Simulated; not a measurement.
# CuSe2: a trial structure relaxed, part 2 of 3

Where does CuSe2 go from the start given, AlB2 type (P6/mmm, No. 191)?

DFT PBE, scalar-relativistic, plane waves, PAW. Earlier steps stand in the parts before.

## (3) A loose first relaxation (candidate A)

Input file input.yaml:

```yaml
crystal:
  lattice:
    - [3.9303411497, 0.0, 0.0]
    - [-1.9651705749, 3.4037752812, 0.0]
    - [0.0, 0.0, 4.2437238328]
  atoms:
    - { symbol: Cu, position: [0.0, 0.0, 0.0] }
    - { symbol: Se, position: [0.3333333333, 0.6666666667, 0.5] }
    - { symbol: Se, position: [0.6666666667, 0.3333333333, 0.5] }
basis:
  ecutwfc: 420
kpoints:
  mp_grid: { grid: [6, 6, 4] }
hamiltonian:
  xc: pbe
scf:
  occupations: { method: gaussian, width: 0.1 }
  lower_state_search: "off"
output:
  forces: true
  stress: true
  eigenvalues: true
relax:
  adjacent_minimum: "off"
  f_tol: 0.04
  max_steps: 70
  cell: { stress_tol: 0.4 }
```

Launch:

```
dft run input.yaml --threads 1 --pin off --max-ram 2560MiB --backend cpu --events-out ev --progress --plain --runs-dir out
```

What it wrote:

```text
Warning: RAYON_NUM_THREADS=1 ignored (pool sized by the plan → 1); use --threads N
Engine: dft, x86_64-unknown-linux-gnu
Pseudopotentials: kind: paw
Pseudopotential: Cu, paw, valence charge 19, recommended cutoff 420 eV (normal), Cu.paw
Pseudopotential: Se, paw, valence charge 16, recommended cutoff 420 eV (normal), Se.paw
Functional definition: PBE
  parameter kappa = 0.804
  parameter beta = 0.06672455060314922
  exchange = pbe_x(kappa = kappa, mu = beta*pi^2/3)
  correlation = pbe_c(beta = beta)
Crystal: 3 atoms, lattice volume = 56.773 Å³
Basis set: ecut = 420 eV, 1131 PW (Γ), exchange–correlation on 54×54×60 points (8 copies of the dense FFT grid, shifted against one another)
Bands: 31, of which v1, the nominal top of the filled ones, is band 26 counted from 1 (25 counted from 0)
Symmetry: 24 space group operations
Space group: P6/mmm (ITA 191), of the structure as read, at distance tolerance 3.8e-5 Å
k-points: 21 of 144
Non-local potential: Cu, projectors of the file, l = 0: 3, l = 1: 2, l = 2: 3, l = 3: 1
Non-local potential: Se, projectors of the file, l = 0: 2, l = 1: 2, l = 2: 3, l = 3: 1
PAW form: soft (Blöchl's): semilocal exchange-correlation on the pseudo side does not see the compensation charge
PAW one-centre angular grid: Cu, 590 points (default); XC on 64 Gauss nodes
PAW one-centre angular grid: Se, 590 points (default); XC on 64 Gauss nodes
Initial density: superposition of atomic densities (neutral atoms: chi_scale 0, normalization atom), corrected by the library's trained network
Initial wavefunctions: pseudopotential atomic-orbital guess
Functional: x = pbe(κ = 0.804, μ = 0.2195149727645171), c = pbe(β = 0.06672455060314922)
SCF iter   1: F=—  HF=-17558.909538 eV  |F-HF|=—  |Δ(HF+E_count)|=         —  Δρ=5.62e-3  dr2=2.65e-2  ethr=1.77e-3  ⟨swp⟩=5.7  Hψ=2562  notcnv=0
preconditioner: auto → LDOS  [metal: Δε(μ)=0.057 eV  Ē_g=9.199 eV  σ=0.100 eV  W_gap=0.31  n_scr=20 (ndim 8)  ℏωp=23.6 eV  f_vac=0.024  D(μ)=2.48/eV (n_scr^D=20)  β→1.0]
SCF iter   2: F=—  HF=-17558.905456 eV  |F-HF|=—  |Δ(HF+E_count)|=   4.08e-3  Δρ=1.62e-3  dr2=2.27e-3  ethr=5.19e-5  ⟨swp⟩=1.8  Hψ=929  notcnv=0  defer=1
SCF iter   3: F=—  HF=-17558.906267 eV  |F-HF|=—  |Δ(HF+E_count)|=   8.11e-4  Δρ=3.77e-3  dr2=5.02e-3  ethr=4.45e-6  ⟨swp⟩=2.0  Hψ=1177  notcnv=0  defer=2
SCF iter   4: F=—  HF=-17558.905338 eV  |F-HF|=—  |Δ(HF+E_count)|=   9.29e-4  Δρ=1.22e-3  dr2=4.45e-4  ethr=4.45e-6  ⟨swp⟩=2.0  Hψ=1174  notcnv=0  defer=2
SCF iter   5: F=—  HF=-17558.905216 eV  |F-HF|=—  |Δ(HF+E_count)|=   1.23e-4  Δρ=1.62e-4  dr2=7.32e-6  ethr=8.72e-7  ⟨swp⟩=2.0  Hψ=775  notcnv=0  defer=2
SCF iter   6: F=—  HF=-17558.905220 eV  |F-HF|=—  |Δ(HF+E_count)|=   4.69e-6  Δρ=1.93e-5  dr2=1.63e-7  ethr=1.44e-8  ⟨swp⟩=2.0  Hψ=1158  notcnv=0  defer=2
SCF iter   7: F=-17558.905220 eV  HF=-17558.905220 eV  |F-HF|=4.35e-9  |Δ(HF+E_count)|=   1.59e-7  Δρ=5.39e-6  dr2=1.29e-8  ethr=1.96e-10  ⟨swp⟩=7.6  Hψ=2929  notcnv=0
SCF 1 converged in 7 iterations: F = -17558.905220 eV  dr2 = 1.29e-8
relax step   1: F+E_penalty+E_count = -17558.90522029 eV  Δ(F+E_penalty+E_count) = +0.000e0 eV  max|allowed force component| = 2.159e-16 eV/Å  Δτ_max = 0.0000 Å  P = +24.833 GPa  Ω = 56.773 Å³  (7 SCF iters, dr2 threshold 1.00e-7 eV, accepted)
Crystal: 3 atoms, lattice volume = 61.546 Å³
Basis set: ecut = 420 eV, 1189 PW (Γ), exchange–correlation on 54×54×60 points (8 copies of the dense FFT grid, shifted against one another)
Initial density: handed on by an earlier stage of this run
Initial wavefunctions: those handed on with the density
iter 1 solved again at ethr=7.58e-5 eV; its pass at ethr=3.10e-3 eV (dr2=3.87e-2 eV) is discarded
SCF iter   1: F=—  HF=-17560.037580 eV  |F-HF|=—  |Δ(HF+E_count)|=         —  Δρ=5.17e-3  dr2=3.88e-2  ethr=7.58e-5  ⟨swp⟩=1.9  Hψ=3965  notcnv=0
preconditioner: auto → LDOS  [insulator: Δε(μ)=0.109 eV  Ē_g=8.658 eV  σ=0.100 eV  W_gap=0.56  n_scr=20 (ndim 8)  ℏωp=22.7 eV  f_vac=0.019  D(μ)=2.34/eV (n_scr^D=20)  ε∞_Penn≈7.9  β→1.0]
SCF iter   2: F=—  HF=-17560.035669 eV  |F-HF|=—  |Δ(HF+E_count)|=   1.91e-3  Δρ=8.00e-3  dr2=2.05e-2  ethr=7.58e-5  ⟨swp⟩=2.0  Hψ=1236  notcnv=0
SCF iter   3: F=—  HF=-17560.031857 eV  |F-HF|=—  |Δ(HF+E_count)|=   3.81e-3  Δρ=2.38e-3  dr2=5.53e-3  ethr=4.02e-5  ⟨swp⟩=2.0  Hψ=1190  notcnv=0  defer=1
SCF iter   4: F=—  HF=-17560.031013 eV  |F-HF|=—  |Δ(HF+E_count)|=   8.44e-4  Δρ=5.66e-4  dr2=3.86e-4  ethr=1.08e-5  ⟨swp⟩=2.7  Hψ=1021  notcnv=0  defer=2
SCF iter   5: F=—  HF=-17560.030918 eV  |F-HF|=—  |Δ(HF+E_count)|=   9.50e-5  Δρ=2.67e-4  dr2=6.70e-5  ethr=7.57e-7  ⟨swp⟩=2.0  Hψ=941  notcnv=0  defer=2
SCF iter   6: F=—  HF=-17560.030947 eV  |F-HF|=—  |Δ(HF+E_count)|=   2.92e-5  Δρ=4.88e-5  dr2=3.05e-6  ethr=1.31e-7  ⟨swp⟩=2.1  Hψ=874  notcnv=0  defer=2
SCF iter   7: F=-17560.030947 eV  HF=-17560.030947 eV  |F-HF|=7.51e-8  |Δ(HF+E_count)|=   2.39e-7  Δρ=1.35e-5  dr2=1.06e-7  ethr=5.88e-10  ⟨swp⟩=6.7  Hψ=3409  notcnv=0
the search or the solves at the SCF's close seem to have found levels that the self-consistency loop had missed (the run counts 1). By its estimate they hold under 1e-12 electrons; where the run keeps them, the occupations were computed again with them
SCF 2 converged in 7 iterations: F = -17560.030947 eV  dr2 = 1.06e-7
relax step   2: F+E_penalty+E_count = -17560.03094714 eV  Δ(F+E_penalty+E_count) = -1.126e0 eV  max|allowed force component| = 1.419e-16 eV/Å  Δτ_max = 0.0000 Å  P = +12.379 GPa  Ω = 61.546 Å³  energy of the carried Pulay correction = -1.151e-3 eV  (7 SCF iters, dr2 threshold 3.00e-7 eV, accepted)
Crystal: 3 atoms, lattice volume = 64.248 Å³
Basis set: ecut = 420 eV, 1267 PW (Γ), exchange–correlation on 54×54×60 points (8 copies of the dense FFT grid, shifted against one another)
iter 1 solved again at ethr=8.99e-5 eV; its pass at ethr=3.10e-3 eV (dr2=4.59e-2 eV) is discarded
SCF iter   1: F=—  HF=-17560.713806 eV  |F-HF|=—  |Δ(HF+E_count)|=         —  Δρ=6.19e-3  dr2=4.62e-2  ethr=8.99e-5  ⟨swp⟩=2.0  Hψ=4159  notcnv=0
preconditioner: auto → LDOS  [metal: Δε(μ)=0.083 eV  Ē_g=8.374 eV  σ=0.100 eV  W_gap=0.44  n_scr=20 (ndim 8)  ℏωp=22.2 eV  f_vac=0.011  D(μ)=3.10/eV (n_scr^D=26)  β→1.0]
SCF iter   2: F=—  HF=-17560.706116 eV  |F-HF|=—  |Δ(HF+E_count)|=   7.69e-3  Δρ=2.11e-3  dr2=3.43e-3  ethr=8.99e-5  ⟨swp⟩=2.9  Hψ=1167  notcnv=0
SCF iter   3: F=—  HF=-17560.709066 eV  |F-HF|=—  |Δ(HF+E_count)|=   2.95e-3  Δρ=6.42e-3  dr2=1.53e-2  ethr=6.73e-6  ⟨swp⟩=3.0  Hψ=1392  notcnv=0
SCF iter   4: F=—  HF=-17560.705628 eV  |F-HF|=—  |Δ(HF+E_count)|=   3.44e-3  Δρ=8.81e-4  dr2=2.61e-4  ethr=6.73e-6  ⟨swp⟩=3.0  Hψ=1408  notcnv=0
SCF iter   5: F=—  HF=-17560.705478 eV  |F-HF|=—  |Δ(HF+E_count)|=   1.49e-4  Δρ=2.47e-4  dr2=3.47e-5  ethr=5.12e-7  ⟨swp⟩=2.2  Hψ=1204  notcnv=0
SCF iter   6: F=—  HF=-17560.705481 eV  |F-HF|=—  |Δ(HF+E_count)|=   3.11e-6  Δρ=6.88e-5  dr2=2.44e-6  ethr=6.81e-8  ⟨swp⟩=2.4  Hψ=975  notcnv=0
SCF iter   7: F=-17560.705481 eV  HF=-17560.705481 eV  |F-HF|=1.99e-7  |Δ(HF+E_count)|=   1.33e-7  Δρ=1.99e-5  dr2=1.98e-7  ethr=5.88e-10  ⟨swp⟩=7.2  Hψ=3728  notcnv=0
SCF 3 converged in 7 iterations: F = -17560.705481 eV  dr2 = 1.98e-7
relax step   3: F+E_penalty+E_count = -17560.70548099 eV  Δ(F+E_penalty+E_count) = -6.745e-1 eV  max|allowed force component| = 1.357e-16 eV/Å  Δτ_max = 0.0000 Å  P = +4.415 GPa  Ω = 64.248 Å³  energy of the carried Pulay correction = -1.781e-3 eV  (7 SCF iters, dr2 threshold 3.00e-7 eV, accepted)
[... from here on, the SCF cycles and remarks between the steps are left out ...]
relax step   4: F+E_penalty+E_count = -17560.98232862 eV  Δ(F+E_penalty+E_count) = -2.768e-1 eV  max|allowed force component| = 1.419e-16 eV/Å  Δτ_max = 0.0000 Å  P = +0.995 GPa  Ω = 64.227 Å³  energy of the carried Pulay correction = -1.800e-3 eV  (7 SCF iters, dr2 threshold 3.00e-7 eV, accepted)
relax step   5: F+E_penalty+E_count = -17561.14518176 eV  Δ(F+E_penalty+E_count) = -1.629e-1 eV  max|allowed force component| = 7.093e-17 eV/Å  Δτ_max = 0.0000 Å  P = -0.261 GPa  Ω = 62.608 Å³  energy of the carried Pulay correction = -1.462e-3 eV  (7 SCF iters, dr2 threshold 3.00e-7 eV, accepted)
relax step   6: F+E_penalty+E_count = -17561.30778706 eV  Δ(F+E_penalty+E_count) = -1.626e-1 eV  max|allowed force component| = 4.626e-17 eV/Å  Δτ_max = 0.0000 Å  P = -0.523 GPa  Ω = 60.300 Å³  energy of the carried Pulay correction = -9.530e-4 eV  (7 SCF iters, dr2 threshold 3.00e-7 eV, accepted)
relax step   7: F+E_penalty+E_count = -17561.47370752 eV  Δ(F+E_penalty+E_count) = -1.659e-1 eV  max|allowed force component| = 1.927e-17 eV/Å  Δτ_max = 0.0000 Å  P = -0.279 GPa  Ω = 57.682 Å³  energy of the carried Pulay correction = -3.464e-4 eV  (8 SCF iters, dr2 threshold 3.00e-7 eV, accepted)
relax step   8: F+E_penalty+E_count = -17561.70908808 eV  Δ(F+E_penalty+E_count) = -2.354e-1 eV  max|allowed force component| = 3.262e-17 eV/Å  Δτ_max = 0.0000 Å  P = +0.963 GPa  Ω = 54.974 Å³  energy of the carried Pulay correction = +3.124e-4 eV  (8 SCF iters, dr2 threshold 3.00e-7 eV, accepted)
relax step   9: F+E_penalty+E_count = -17561.79899509 eV  Δ(F+E_penalty+E_count) = -8.991e-2 eV  max|allowed force component| = 2.390e-17 eV/Å  Δτ_max = 0.0000 Å  P = +4.357 GPa  Ω = 52.343 Å³  energy of the carried Pulay correction = +9.840e-4 eV  (7 SCF iters, dr2 threshold 3.00e-7 eV, accepted)
relax step  10: F+E_penalty+E_count = -17561.82580193 eV  Δ(F+E_penalty+E_count) = -2.681e-2 eV  max|allowed force component| = 2.368e-17 eV/Å  Δτ_max = 0.0000 Å  P = +0.956 GPa  Ω = 54.066 Å³  energy of the carried Pulay correction = +5.339e-4 eV  (7 SCF iters, dr2 threshold 3.00e-7 eV, accepted)
relax step  11: F+E_penalty+E_count = -17561.82726317 eV  Δ(F+E_penalty+E_count) = -1.461e-3 eV  max|allowed force component| = 6.939e-18 eV/Å  Δτ_max = 0.0000 Å  P = -1.499 GPa  Ω = 55.154 Å³  energy of the carried Pulay correction = +2.484e-4 eV  (6 SCF iters, dr2 threshold 3.00e-7 eV, accepted)
relax step  12: F+E_penalty+E_count = -17561.83197253 eV  Δ(F+E_penalty+E_count) = -4.709e-3 eV  max|allowed force component| = 2.737e-17 eV/Å  Δτ_max = 0.0000 Å  P = +0.053 GPa  Ω = 54.417 Å³  energy of the carried Pulay correction = +4.398e-4 eV  (6 SCF iters, dr2 threshold 3.00e-7 eV, accepted)
relax step  13: F+E_penalty+E_count = -17561.93004126 eV  Δ(F+E_penalty+E_count) = -9.807e-2 eV  max|allowed force component| = 2.429e-17 eV/Å  Δτ_max = 0.0000 Å  P = +2.996 GPa  Ω = 54.417 Å³  stress off target by 4.46e0 GPa  SCF on the basis re-selected at this cell (its energy is not comparable with the rows above)  (9 SCF iters)
relax step  14: F+E_penalty+E_count = -17561.95585761 eV  Δ(F+E_penalty+E_count) = -2.582e-2 eV  max|allowed force component| = 2.005e-17 eV/Å  Δτ_max = 0.0000 Å  P = +1.095 GPa  Ω = 55.776 Å³  energy of the carried Pulay correction = -3.104e-4 eV  (6 SCF iters, dr2 threshold 3.00e-7 eV, accepted)
relax step  15: F+E_penalty+E_count = -17561.95943215 eV  Δ(F+E_penalty+E_count) = -3.575e-3 eV  max|allowed force component| = 2.467e-17 eV/Å  Δτ_max = 0.0000 Å  P = -0.230 GPa  Ω = 56.829 Å³  energy of the carried Pulay correction = -5.460e-4 eV  (6 SCF iters, dr2 threshold 3.00e-7 eV, accepted)
Basis set: ecut = 420 eV, 1143 PW (Γ), exchange–correlation on 72×72×40 points (8 copies of the dense FFT grid, shifted against one another)
iter 1 solved again at ethr=3.37e-8 eV; its pass at ethr=3.10e-3 eV (dr2=1.72e-5 eV) is discarded
SCF iter   1: F=—  HF=-17561.956207 eV  |F-HF|=—  |Δ(HF+E_count)|=         —  Δρ=1.06e-3  dr2=1.40e-5  ethr=3.37e-8  ⟨swp⟩=3.2  Hψ=4154  notcnv=0
preconditioner: auto → none  [insulator: Δε(μ)=0.223 eV  Ē_g=8.887 eV  σ=0.100 eV  W_gap=0.88  n_scr=14 (ndim 8)  ℏωp=23.6 eV  f_vac=0.000  D(μ)=0.45/eV (n_scr^D=0)  ε∞_Penn≈8.1]
SCF iter   2: F=—  HF=-17561.958977 eV  |F-HF|=—  |Δ(HF+E_count)|=   2.77e-3  Δρ=5.29e-4  dr2=3.40e-6  ethr=2.75e-8  ⟨swp⟩=2.0  Hψ=736  notcnv=0
SCF iter   3: F=—  HF=-17561.959882 eV  |F-HF|=—  |Δ(HF+E_count)|=   9.05e-4  Δρ=3.51e-5  dr2=2.12e-7  ethr=6.67e-9  ⟨swp⟩=2.0  Hψ=853  notcnv=0
SCF iter   4: F=—  HF=-17561.959883 eV  |F-HF|=—  |Δ(HF+E_count)|=   1.55e-6  Δρ=7.78e-6  dr2=6.76e-9  ethr=4.16e-10  ⟨swp⟩=2.0  Hψ=1172  notcnv=0
iter 5 did not close the SCF: its close was put off for the readings that it lacked (scf_convergence_deferred on its scf_iter line)
SCF iter   5: F=-17561.959884 eV  HF=-17561.959884 eV  |F-HF|=1.10e-9  |Δ(HF+E_count)|=   1.34e-7  Δρ=9.56e-7  dr2=1.72e-10  ethr=1.33e-11  ⟨swp⟩=2.0  Hψ=854  notcnv=0
SCF iter   6: F=-17561.959884 eV  HF=-17561.959884 eV  |F-HF|=2.18e-11  |Δ(HF+E_count)|=   1.20e-9  Δρ=1.49e-7  dr2=4.90e-12  ethr=1.00e-12  ⟨swp⟩=2.9  Hψ=2117  notcnv=0
SCF 16 converged in 6 iterations: F = -17561.959884 eV  dr2 = 4.90e-12
relax step  16: F+E_penalty+E_count = -17561.95988363 eV  Δ(F+E_penalty+E_count) = -4.515e-4 eV  max|allowed force component| = 1.002e-17 eV/Å  Δτ_max = 0.0000 Å  P = -0.240 GPa  Ω = 56.829 Å³  stress off target by 3.39e-1 GPa  SCF on the basis re-selected at this cell (its energy is not comparable with the rows above)  (6 SCF iters)
basis re-selected at this cell: Δ(F+E_penalty+E_count) = -4.515e-4 eV, ΔP = -0.010 GPa vs the last step (what re-selecting the basis moved, of the pressure what is left beyond the Pulay correction that the steps carried, after the strain that the cell walked since its last selection, with what the two solves' SCF thresholds leave and, on support functions, any second-order correction that the steps lacked; it is no measure of the basis error at this ecutwfc). The dense FFT grid was sized anew with the basis: this SCF ran on 36×36×20 points, the steps before it on 32×32×20, so part of this shift can come from that change (see relax.cell in the input reference). This SCF's stress stands 3.39e-1 GPa from its target on what of the cell is left free (relax.cell.stress_tol is 4.00e-1 GPa) and its largest allowed force component is 1.00e-17 eV/Å (relax.f_tol is 4.00e-2 eV/Å): within both
SCF converged after 6 iterations
Free energy (F): -17561.959884 eV
Harris-Foulkes:  -17561.959884 eV  (|F-HF|=2.18e-11)
Internal energy: -17561.957650 eV  (E = F + TS)
E sigma→0 (E₀):  -17561.958767 eV
Entropy (-TS):   -0.002234 eV (-0.745 meV/atom)
Fermi energy:    11.456610 eV
--- Per-component energies (eV) ---
  E_band       = -1130.865286
  E_kinetic    = 533.005520
  E_local      = -8947.739694  (includes V_loc(G=0)·N_el)
  E_nonlocal   = -783.976286
  E_hartree    = 4208.024830
  E_xc         = -294.312346
  E_vxc        = -306.984351  (∫ρ·V_xc dr)
  E_paw        = -5499.868184  (= ΣΔE_a)
  E_vpaw       = -41.219299  (= ΣTr[D̂ρ^β])
  E_aug_tail   = -0.000876  (compensation charges beyond the density's cutoff)
  E_ewald      = -6777.090613
  E_smearing   = -0.002234  (= −TS)
  E_closure    = -0.000000  (closes the sum)
  Σ components = -17561.959884   (vs F -17561.959884, Δ=0.00e0)
--- Forces (eV/Å), atoms counted from 1 ---
  atom   1  Cu     0.00000000    -0.00000000     0.00000000
  atom   2  Se    -0.00000000    -0.00000000    -0.00000000
  atom   3  Se     0.00000000     0.00000000     0.00000000
  max |Σ_I F_I| component: 4.63e-18 eV/Å
--- Stress (GPa, compression-positive) ---
       -0.338891      -0.000000      -0.000000
       -0.000000      -0.338891      -0.000000
       -0.000000      -0.000000      -0.042994
  P = ⅓ Tr σ = -0.2403 GPa (-2.403 kbar)
--- Band table (eV; the first three rows and the last of 21) ---
  k-point 0: bands = ["-100.5003", "-57.9614", "-57.8768", "-57.8768", "-37.0186", "-37.0186", "-37.0084", "-37.0084", "-36.9532", "-36.9532", "-36.9518", "-36.9484", "-36.9484", "-36.9406", "-4.4111", "-0.8541", "5.8416", "5.8416", "8.2934", "9.0240", "9.0240", "9.5838", "9.5838", "9.7860", "9.7860", "10.5514", "13.2563", "15.6050", "19.5604", "19.5604", "19.7645"]
  k-point 1: bands = ["-100.4996", "-57.9707", "-57.8760", "-57.8760", "-37.0183", "-37.0183", "-37.0081", "-37.0081", "-36.9570", "-36.9570", "-36.9518", "-36.9518", "-36.9385", "-36.9271", "-3.5212", "0.0150", "6.6745", "6.6745", "7.7275", "8.6993", "8.6993", "9.2397", "9.6909", "9.6909", "10.7183", "10.7183", "11.1624", "11.5913", "19.1679", "19.1679", "19.9660"]
  k-point 2: bands = ["-100.4991", "-57.9800", "-57.8753", "-57.8753", "-37.0180", "-37.0180", "-37.0078", "-37.0078", "-36.9607", "-36.9607", "-36.9553", "-36.9553", "-36.9252", "-36.9136", "-2.1511", "1.3501", "4.3339", "7.7883", "8.0316", "8.0316", "8.5014", "8.5014", "9.2732", "9.2732", "9.8699", "12.4389", "12.4389", "14.1585", "15.8624", "16.7552", "16.7552"]
  k-point 20: bands = ["-100.4991", "-57.9800", "-57.8753", "-57.8753", "-37.0235", "-37.0133", "-37.0133", "-37.0022", "-36.9612", "-36.9580", "-36.9580", "-36.9547", "-36.9189", "-36.9189", "-0.7726", "-0.7726", "5.8450", "5.8450", "6.6143", "8.7001", "8.7001", "9.3646", "9.4816", "9.4816", "11.1262", "11.1262", "12.3690", "14.4671", "14.6514", "17.1566", "17.1566"]
--- Relaxed structure (14 steps of the walk, 14 accepted, 2 SCFs on fresh bases) ---
  F+E_penalty+E_count = -17561.95988363 eV   max|allowed force component| = 1.002e-17 eV/Å   (the final SCF, on the basis selected at the relaxed cell)
  cell:  # Å, volume = 56.8291 Å³
    - [4.839887955368621, 3.5547830758183924e-11, 0.0]
    - [-2.419943977715096, 4.191465920801777, 0.0]
    - [0.0, 0.0, 2.801363437830968]
  atoms:
    - { symbol: Cu, position: [5.13551368425623e-35, -1.4774233495489388e-34, 0.0] }
    - { symbol: Se, position: [0.33333333333333337, 0.6666666666666667, 0.5000000000000001] }
    - { symbol: Se, position: [0.6666666666666666, 0.33333333333333337, 0.5000000000000001] }
```

Run time: 55 s. Hardware: 1 thread of Intel Xeon Platinum 8259CL at 2.50GHz (Skylake/Cascade Lake), shared host; peak memory 0.39 GiB.

Relaxation path:

| step | E - E(step 1) (eV/cell) | largest force component (eV/Å) | pressure (GPa) | volume (Å³) |
| --- | --- | --- | --- | --- |
| 1 | 0.0000 | 0.0000 | 24.83 | 56.77 |
| 2 | -1.1257 | 0.0000 | 12.38 | 61.55 |
| 3 | -1.8003 | 0.0000 | 4.42 | 64.25 |
| 4 | -2.0771 | 0.0000 | 0.99 | 64.23 |
| 5 | -2.2400 | 0.0000 | -0.26 | 62.61 |
| 6 | -2.4026 | 0.0000 | -0.52 | 60.30 |
| 7 | -2.5685 | 0.0000 | -0.28 | 57.68 |
| 8 | -2.8039 | 0.0000 | 0.96 | 54.97 |
| 9 | -2.8938 | 0.0000 | 4.36 | 52.34 |
| 10 | -2.9206 | 0.0000 | 0.96 | 54.07 |
| 11 | -2.9220 | 0.0000 | -1.50 | 55.15 |
| 12 | -2.9268 | 0.0000 | 0.05 | 54.42 |
| 13 | -3.0248 | 0.0000 | 3.00 | 54.42 |
| 14 | -3.0506 | 0.0000 | 1.09 | 55.78 |
| 15 | -3.0542 | 0.0000 | -0.23 | 56.83 |
| 16 | -3.0547 | 0.0000 | -0.24 | 56.83 |

Step 1 is the start. Steps 13, 16 each repeat the geometry before them on a plane-wave basis chosen anew, so the energy can jump there without any move.

|  | before | after | change |
| --- | --- | --- | --- |
| a (Å) | 3.930 | 4.840 | +23.1 % |
| b (Å) | 3.930 | 4.840 | +23.1 % |
| c (Å) | 4.244 | 2.801 | -34.0 % |
| volume (Å³/atom) | 18.92 | 18.94 | +0.1 % |
| shortest distance (Å) | 2.269 | 2.794 | +23.1 % |
| space group (0.01 Å) | P6/mmm | P6/mmm | same |

Forces and stress were held to the start's 24 operations: a distortion of lower symmetry was not tested.

## (4) A loose first relaxation (candidate A)

Edit input.yaml of step 3 so:

```diff
@@ -2,5 +2,5 @@
   lattice:
-    - [3.9303411497, 0.0, 0.0]
-    - [-1.9651705749, 3.4037752812, 0.0]
-    - [0.0, 0.0, 4.2437238328]
+    - [4.8398879554, 0.0, 0.0]
+    - [-2.4199439777, 4.1914659208, 0.0]
+    - [0.0, 0.0, 2.8013634378]
   atoms:
@@ -12,3 +12,3 @@
 kpoints:
-  mp_grid: { grid: [6, 6, 4] }
+  mp_grid: { grid: [6, 6, 6] }
 hamiltonian:
```

Launch:

```
dft run input.yaml --threads 1 --pin off --max-ram 2560MiB --backend cpu --events-out ev --progress --plain --runs-dir out
```

What it wrote, cut to the lines that bear on the results:

```text
Warning: RAYON_NUM_THREADS=1 ignored (pool sized by the plan → 1); use --threads N
[...]
[... 4 set-up lines as earlier in the session ...]
[...]
Crystal: 3 atoms, lattice volume = 56.829 Å³
[...]
  F+E_penalty+E_count = -17561.62487535 eV   max|allowed force component| = 7.864e-17 eV/Å   (the final SCF, on the basis selected at the relaxed cell)
  cell:  # Å, volume = 57.3020 Å³
    - [4.78685087768712, 0.0, 0.0]
    - [-2.39342543884356, 4.145534464204882, 0.0]
    - [0.0, 0.0, 2.8876138230484485]
  atoms:
    - { symbol: Cu, position: [-5.777558073148951e-36, -2.712257881140681e-36, 0.0] }
    - { symbol: Se, position: [0.3333333333333333, 0.6666666666666666, 0.5] }
    - { symbol: Se, position: [0.6666666666666666, 0.3333333333333333, 0.5] }
```

Run time: 17 s. Hardware: 1 thread of Intel Xeon Platinum 8259CL at 2.50GHz (Skylake/Cascade Lake), shared host; peak memory 0.43 GiB.

The steps of the relaxation:

| step | E - E(step 1) (eV/cell) | largest force component (eV/Å) | pressure (GPa) | volume (Å³) |
| --- | --- | --- | --- | --- |
| 1 | 0.0000 | 0.0000 | 0.08 | 56.83 |
| 2 | -0.0040 | 0.0000 | 0.14 | 56.84 |
| 3 | -0.0083 | 0.0000 | -0.24 | 57.30 |
| 4 | -0.0084 | 0.0000 | -0.24 | 57.30 |

Step 1 is the start. Step 4 repeats the geometry before it on a plane-wave basis chosen anew for that cell, so its energy need not be comparable with the rows above.

|  | before | after | change |
| --- | --- | --- | --- |
| a (Å) | 4.840 | 4.787 | -1.1 % |
| b (Å) | 4.840 | 4.787 | -1.1 % |
| c (Å) | 2.801 | 2.888 | +3.1 % |
| volume (Å³/atom) | 18.94 | 19.10 | +0.8 % |
| shortest distance (Å) | 2.794 | 2.764 | -1.1 % |
| space group (0.01 Å) | P6/mmm | P6/mmm | same |

The run keeps the 24 symmetry operations of the start, so it could not have lowered the symmetry.

[end of part 2 of 3]
